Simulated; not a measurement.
# SiI3: a trial structure relaxed

Aim: relax a trial structure of SiI3 and see where it ends.

Program: an electronic-structure code. Level of theory: DFT PBE, scalar-relativistic, plane waves, PAW. These are calculated values, not measurements.

## 1. The system as given

The structure is hexagonal, space group P6/mmm (No. 191). Conventional cell: a = 6.870 Å, b = 6.870 Å, c = 14.000 Å, α = 90.00°, β = 90.00°, γ = 120.00°. Si (site symmetry 6/mmm) has 6 I at 3.43 Å as nearest neighbours. Around I (site symmetry mmm) lie 4 I at 3.43 Å and 2 Si at 3.43 Å.

Structure file:

```xyz
4
Lattice="6.8699 0.0000 0.0000 -3.4349 5.9495 0.0000 0.0000 0.0000 14.0000" Properties=species:S:1:pos:R:3 pbc="T T F"
Si    0.0000    0.0000    7.0000
I     3.4349    0.0000    7.0000
I    -1.7175    2.9748    7.0000
I     1.7175    2.9748    7.0000
```

Recipe of the guess: random sheet by layer group and Wyckoff sites. The dimensions are guesses.

Only a and b are periodic; c spans vacuum, so the box's volume, pressure and space group aren't properties of the sheet.

## 2. The guess as it stands, on a coarse mesh

input.yaml

```yaml
crystal:
  lattice:
    - [6.869895, 0.0, 0.0]
    - [-3.434947, 5.949503, 0.0]
    - [0.0, 0.0, 14.0]
  atoms:
    - { symbol: Si, position: [0.0, 0.0, 0.5] }
    - { symbol: I, position: [0.5, 0.0, 0.5] }
    - { symbol: I, position: [0.0, 0.5, 0.5] }
    - { symbol: I, position: [0.5, 0.5, 0.5] }
  periodic: [true, true, false]
basis:
  ecutwfc: 420
kpoints:
  mp_grid: { grid: [3, 3, 1] }
hamiltonian:
  xc: pbe
scf:
  occupations: { method: gaussian, width: 0.1 }
  lower_state_search: "off"
output:
  forces: true
  stress: true
  eigenvalues: true
```

Started as:

```bash
$ dft run input.yaml --threads 1 --pin off --max-ram 2048MiB --backend cpu --events-out ev --progress --plain --runs-dir out
```

Log, shortened:

```text
Warning: crystal.periodic: the lattice vector that does not repeat stood 0.000° off the slab's normal, 14.000 Å along it as the deck builds it. The run solves the slab on a vector along the normal, 23.800 Å long, with every atom where it was (on the deck's vector they left 14.00 Å outside [...]
Warning: RAYON_NUM_THREADS=1 ignored (pool sized by the plan → 1); use --threads N
[...]
Pseudopotentials: kind: paw
Pseudopotential: Si, paw, valence charge 4, recommended cutoff 420 eV (normal), Si.paw
Pseudopotential: I, paw, valence charge 17, recommended cutoff 420 eV (normal), I.paw
Functional definition: PBE
[...]
Crystal: 4 atoms, lattice volume = 972.765 Å³
Basis set: ecut = 420 eV, 19039 PW (Γ), exchange–correlation on 96×96×320 points (8 copies of the dense FFT grid, shifted against one another)
[...]
k-points: 3 of 9
[...]
SCF iter   1: F=—  HF=-23171.642004 eV  |F-HF|=—  |Δ(HF+E_count)|=         —  Δρ=3.48e-3  dr2=3.29e-1  ethr=1.77e-3  ⟨swp⟩=17.0  Hψ=611  notcnv=0
[...]
SCF iter  10: F=-23171.592277 eV  HF=-23171.592277 eV  |F-HF|=5.53e-9  |Δ(HF+E_count)|=   6.54e-9  Δρ=2.88e-7  dr2=9.89e-10  ethr=1.82e-10  ⟨swp⟩=20.0  Hψ=547  notcnv=0
[...]
SCF converged after 10 iterations
Free energy (F): -23171.592277 eV
[...]
E sigma→0 (E₀):  -23171.559240 eV
Entropy (-TS):   -0.066073 eV (-16.518 meV/atom)
Fermi energy:    -5.016185 eV
[...]
--- Forces (eV/Å), atoms counted from 1 ---
  atom   1  Si    -0.00000000     0.00000000     0.00000000
  atom   2  I      0.00000000     0.00000000     0.00000000
  atom   3  I     -0.00000000    -0.00000000     0.00000000
  atom   4  I     -0.00000000    -0.00000000     0.00000000
[...]
--- 2D stress c σ (N/m, compression-positive) ---
       -1.402624      -0.000000       0.000000
       -0.000000      -1.402624       0.000000
        0.000000       0.000000       0.000000
  P = ½ c Tr σ = -1.4026 N/m
--- Band table (eV) ---
[...]
```

It took 10 s on 1 thread of Intel Xeon at 2.60GHz (Ice Lake), shared host; peak memory 0.88 GiB.

Read-out: largest force 0.00 eV/Å, gap on this mesh none (metal). A cheap, loose relaxation comes first.

(Part 1 of 3 ends here.)
